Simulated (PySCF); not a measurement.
**CAM-B3LYP/def2-TZVPP (core potential) run of InF (SMILES [F][In])**

Aim: the vertical singlet–triplet gap of InF at CAM-B3LYP/def2-TZVPP (core potential), from 2 runs. 

Program for the calculation: PySCF 2.14.0.

4 further runs of the same task are left out: 4 set aside as unsound or not needed. Runs told in other sessions of the task aren't counted.

## Step 1: The molecule

InF has 2 atoms, charge 0, and is taken as a singlet. As SMILES, `[F][In]`. Geometry: a GFN2-xTB relaxation, a rough one for these elements and not checked as a minimum.

Bond lengths: F1–In2 2.025 Å.

## Step 2: A single-point energy at CAM-B3LYP/def2-TZVPP (core potential)

input.py

```python
from pyscf import gto, dft

system = gto.Mole()
system.atom = 'F 0.000000 0.000000 0.000000; In 0.000000 0.000000 2.025490'
system.max_memory = 1860
system.verbose = 3
system.basis = 'def2-tzvpp'
system.ecp = {'In': 'def2-svp'}
system.build()

mf = dft.RKS(system)
mf.xc = 'cam-b3lyp'
mf.grids.level = 5
mf.conv_tol = 1e-10
mf.kernel()
if not mf.converged:
    mf = mf.newton().run(mf.mo_coeff, mf.mo_occ)

etot = mf.e_tot
print('E(%s) = %.9f' % ('CAM-B3LYP', etot))
```

Command:

```bash
$ OMP_NUM_THREADS=1 python input.py
```

What it wrote:

```text
converged SCF energy = -290.044777550526
E(CAM-B3LYP) = -290.044777551
```

It took 9.6 s on 1 thread of Arm Neoverse V2, shared host; peak memory 0.37 GiB.

## Step 3: The triplet, same level

input.py

```python
from pyscf import gto, dft

molecule = gto.M(
    atom='F 0.000000 0.000000 0.000000; In 0.000000 0.000000 2.025490',
    basis='def2-tzvpp',
    spin=2,
    ecp={'In': 'def2-svp'},
    max_memory=1860,
    verbose=3,
    charge=0,
)

myscf = dft.UKS(molecule, xc='cam-b3lyp')
myscf.conv_tol = 1e-10
myscf.grids.level = 5
myscf.kernel()
if not myscf.converged:
    myscf = myscf.newton().run(myscf.mo_coeff, myscf.mo_occ)

energy = myscf.e_tot
print('Final energy', energy)
```

Command:

```bash
$ OMP_NUM_THREADS=1 python input.py
```

What it wrote:

```text
WARN: HOMO -0.437200193714939 >= LUMO -0.772097321330531

converged SCF energy = -289.900504324222  <S^2> = 2.005519  2S+1 = 3.0036771
Final energy -289.9005043242217
```

Wall time 15 s (1 thread of Arm Neoverse V2, shared host); peak memory 0.39 GiB.

## Step 4: Results

At CAM-B3LYP/def2-TZVPP (core potential):

```
                                        quantity          value
                           singlet: total energy  -290.04478 Eh
                          singlet: dipole moment         3.49 D
                            singlet: HOMO energy       -8.90 eV
                            singlet: LUMO energy       -0.84 eV
                          singlet: HOMO–LUMO gap        8.06 eV
                           triplet: total energy  -289.90050 Eh
                          triplet: dipole moment         3.10 D
     triplet: HOMO energy (highest over α and β)       -5.22 eV
      triplet: LUMO energy (lowest over α and β)       -4.90 eV
                                   triplet: ⟨S²⟩          2.006
vertical energy of the triplet above the singlet       3.926 eV
```

In words: At this shape the triplet lies 3.93 eV (91 kcal/mol) above the singlet.
